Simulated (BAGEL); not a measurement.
# RI-MP2/def2-SVP (density fitting with cc-pvqz-jkfit) run of C3H3BN2 (SMILES CB(C#N)C#N)

What is the energy change on altering one bond length of C3H3BN2 at RI-MP2/def2-SVP (density fitting with cc-pvqz-jkfit)? 

The results are computed with BAGEL 1.2.2.

3 further runs of the same task are left out: 2 that didn't finish, 1 set aside as unsound or not needed.

### 1 Starting point

C3H3BN2: 9 atoms, total charge 0, spin state singlet. As SMILES, `CB(C#N)C#N`. The shape is that of a PBE0-D4/def2-TZVP optimisation.

Bond lengths: C1–B2 1.544 Å, B2–C3 1.532 Å, C3–N4 1.152 Å, B2–C5 1.532 Å, C5–N6 1.152 Å, C1–H7 1.102 Å, C1–H8 1.090 Å, C1–H9 1.090 Å. Some angles: C1–B2–C3 121.5°, C1–B2–C5 121.5°, C3–B2–C5 116.9°, B2–C3–N4 178.2°, B2–C5–N6 178.3°, B2–C1–H7 105.6°, B2–C1–H8 113.4°, B2–C1–H9 113.5°, H7–C1–H8 106.3°, H7–C1–H9 106.4°.

### 2 The energy at RI-MP2/def2-SVP (density fitting with cc-pvqz-jkfit)

mp2.json

```json
{ "bagel": [

{
  "title": "molecule",
  "basis": "svp",
  "df_basis": "cc-pvqz-jkfit",
  "angstrom": true,
  "geometry": [
    { "atom": "C", "xyz": [      -0.394000,      -0.580900,       0.985200 ] },
    { "atom": "B", "xyz": [       0.161500,       0.158400,      -0.251000 ] },
    { "atom": "C", "xyz": [       0.828000,      -0.599000,      -1.404100 ] },
    { "atom": "N", "xyz": [       1.327400,      -1.198500,      -2.252300 ] },
    { "atom": "C", "xyz": [       0.022200,       1.676300,      -0.406500 ] },
    { "atom": "N", "xyz": [      -0.094800,       2.819700,      -0.490600 ] },
    { "atom": "H", "xyz": [      -1.433900,      -0.843700,       0.730200 ] },
    { "atom": "H", "xyz": [       0.116700,      -1.521300,       1.194100 ] },
    { "atom": "H", "xyz": [      -0.444700,       0.042800,       1.878000 ] }
  ]
},

{
  "title": "hf"
},

{
  "title": "mp2",
  "ncore": 6
}

]}
```

Started as:

```console
$ BAGEL_NUM_THREADS=1 BAGEL mp2.json > mp2.out
```

What it wrote:

```text
* using 1 threads per process

  ===============================================================
  ===============================================================

  *** Geometry ***

  { "atom" : "C", "xyz" : [     -0.744552,     -1.097742,      1.861758 ] },
  { "atom" : "B", "xyz" : [      0.305191,      0.299333,     -0.474321 ] },
  { "atom" : "C", "xyz" : [      1.564693,     -1.131946,     -2.653364 ] },
  { "atom" : "N", "xyz" : [      2.508422,     -2.264837,     -4.256230 ] },
  { "atom" : "C", "xyz" : [      0.041952,      3.167748,     -0.768174 ] },
  { "atom" : "N", "xyz" : [     -0.179146,      5.328461,     -0.927100 ] },
  { "atom" : "H", "xyz" : [     -2.709678,     -1.594362,      1.379878 ] },
  { "atom" : "H", "xyz" : [      0.220531,     -2.874840,      2.256522 ] },
  { "atom" : "H", "xyz" : [     -0.840361,      0.080880,      3.548906 ] },

  Number of auxiliary basis functions:      789

  Since a DF basis is specified, we compute 2- and 3-index integrals:
    o Being stored without compression. Storage requirement is 0.062 GB

  Number of basis functions:       99
  Number of electrons      :       40

    * METHOD: MOLECULE                             0.52

  *** RHF ***

  === Nuclear Repulsion ===
   159.2929053776

      * DIIS with orbital gradients will be used.

  === RHF iteration (svp) ===
      0       -248.54183641          0.01591760           0.11
      1       -248.64976394          0.01330366           0.11
      2       -248.74334498          0.00245822           0.13
      3       -248.74797319          0.00078940           0.11
      4       -248.74851833          0.00016226           0.11
      5       -248.74856416          0.00008495           0.11
      6       -248.74858122          0.00004564           0.10
      7       -248.74858780          0.00001856           0.10
      8       -248.74858895          0.00000577           0.11
      9       -248.74858899          0.00000304           0.10
     10       -248.74858899          0.00000095           0.10
     11       -248.74858899          0.00000023           0.11
     12       -248.74858899          0.00000007           0.12
     13       -248.74858899          0.00000004           0.10
     14       -248.74858899          0.00000002           0.11
     15       -248.74858899          0.00000001           0.10
    * SCF iteration converged.

    * Permanent dipole moment:
           (    0.526437,     0.696379,    -1.161718) a.u.

    * METHOD: HF                                   1.96

  *** RHF ***

  === Nuclear Repulsion ===
   159.2929053776

      * DIIS with orbital gradients will be used.

  === RHF iteration (svp) ===
      0       -248.74858899          0.00000001           0.10
    * SCF iteration converged.

    * Permanent dipole moment:
           (    0.526437,     0.696379,    -1.161718) a.u.

  === DF-MP2 calculation ===

    * freezing 6 orbitals
    * 3-index integral transformation done
    * assembly done

      MP2 correlation energy:   -0.7668102888      0.09

      MP2 total energy:       -249.5153992826

    * METHOD: MP2                                  0.31

  ===============================================================
```

It took 3.3 s on 1 thread of Intel Xeon 6975P-C (Granite Rapids), shared host; peak memory 0.2 GiB.

### 3 The distorted shape

calc.json

```json
{ "bagel" : [

{
  "title" : "molecule",
  "basis" : "svp",
  "df_basis" : "cc-pvqz-jkfit",
  "angstrom" : "true",
  "geometry" : [
    { "atom" : "C", "xyz" : [   -0.649357,   -0.110688,    0.880747 ] },
    { "atom" : "B", "xyz" : [   -0.093857,    0.628612,   -0.355453 ] },
    { "atom" : "C", "xyz" : [    0.572643,   -0.128788,   -1.508553 ] },
    { "atom" : "N", "xyz" : [    1.072043,   -0.728288,   -2.356753 ] },
    { "atom" : "C", "xyz" : [   -0.233157,    2.146512,   -0.510953 ] },
    { "atom" : "N", "xyz" : [   -0.350157,    3.289912,   -0.595053 ] },
    { "atom" : "H", "xyz" : [   -1.689257,   -0.373488,    0.625747 ] },
    { "atom" : "H", "xyz" : [    0.116700,   -1.521300,    1.194100 ] },
    { "atom" : "H", "xyz" : [   -0.700057,    0.513012,    1.773547 ] }
  ]
},
{ "title" : "hf" },
{ "title" : "mp2", "ncore" : 6 }

]}
```

Started as:

```console
$ BAGEL_NUM_THREADS=1 BAGEL calc.json > calc.out
```

What it wrote:

```text
* using 1 threads per process

  ===============================================================
  ===============================================================

  *** Geometry ***

  { "atom" : "C", "xyz" : [     -1.227107,     -0.209170,      1.664371 ] },
  { "atom" : "B", "xyz" : [     -0.177364,      1.187905,     -0.671709 ] },
  { "atom" : "C", "xyz" : [      1.082138,     -0.243374,     -2.850752 ] },
  { "atom" : "N", "xyz" : [      2.025868,     -1.376265,     -4.453618 ] },
  { "atom" : "C", "xyz" : [     -0.440603,      4.056320,     -0.965561 ] },
  { "atom" : "N", "xyz" : [     -0.661701,      6.217033,     -1.124487 ] },
  { "atom" : "H", "xyz" : [     -3.192233,     -0.705790,      1.182490 ] },
  { "atom" : "H", "xyz" : [      0.220531,     -2.874840,      2.256522 ] },
  { "atom" : "H", "xyz" : [     -1.322916,      0.969452,      3.351518 ] },

  Number of auxiliary basis functions:      789

  Since a DF basis is specified, we compute 2- and 3-index integrals:
    o Being stored without compression. Storage requirement is 0.062 GB

  Number of basis functions:       99
  Number of electrons      :       40

    * METHOD: MOLECULE                             0.51

  *** RHF ***

  === Nuclear Repulsion ===
   157.7106415894

      * DIIS with orbital gradients will be used.

  === RHF iteration (svp) ===
      0       -248.44858345          0.01562458           0.10
      1       -248.56808339          0.01294987           0.10
      2       -248.65757989          0.00254848           0.12
      3       -248.66262973          0.00092956           0.11
      4       -248.66339958          0.00019934           0.11
      5       -248.66345591          0.00009581           0.11
      6       -248.66347676          0.00005233           0.11
      7       -248.66348496          0.00002367           0.11
      8       -248.66348651          0.00001388           0.11
      9       -248.66348678          0.00000499           0.11
     10       -248.66348680          0.00000299           0.11
     11       -248.66348681          0.00000054           0.11
     12       -248.66348681          0.00000018           0.14
     13       -248.66348681          0.00000008           0.11
     14       -248.66348681          0.00000005           0.10
     15       -248.66348681          0.00000003           0.10
     16       -248.66348681          0.00000002           0.10
     17       -248.66348681          0.00000001           0.10
     18       -248.66348681          0.00000001           0.10
    * SCF iteration converged.

    * Permanent dipole moment:
           (    0.589052,     0.555864,    -1.122211) a.u.

    * METHOD: HF                                   2.25

  *** RHF ***

  === Nuclear Repulsion ===
   157.7106415894

      * DIIS with orbital gradients will be used.

  === RHF iteration (svp) ===
      0       -248.66348681          0.00000000           0.10
    * SCF iteration converged.

    * Permanent dipole moment:
           (    0.589052,     0.555864,    -1.122210) a.u.

  === DF-MP2 calculation ===

    * freezing 6 orbitals
    * 3-index integral transformation done
    * assembly done

      MP2 correlation energy:   -0.7732672496      0.08

      MP2 total energy:       -249.4367540568

    * METHOD: MP2                                  0.29

  ===============================================================
```

Run time: 3.6 s. Hardware: 1 thread of Intel Xeon 6975P-C (Granite Rapids), shared host; peak memory 0.2 GiB.

### 4 What came out

Level: RI-MP2/def2-SVP (density fitting with cc-pvqz-jkfit), 6 core orbitals frozen.

| quantity | value |
| --- | --- |
| first shape: total energy | -249.51540 Eh |
| first shape: correlation energy (6 core orbitals frozen) | -766.8 mEh |
| distorted shape: total energy | -249.43675 Eh |
| distorted shape: correlation energy (6 core orbitals frozen) | -773.3 mEh |
| energy change with the C1–H8 bond stretched from 1.090 to 1.635 Å | 2.140 eV |

What this shows: With the C1–H8 bond stretched from 1.090 to 1.635 Å the energy rises by 2.14 eV (206 kJ/mol). The first shape isn't relaxed at this level, so the change isn't measured from a minimum.
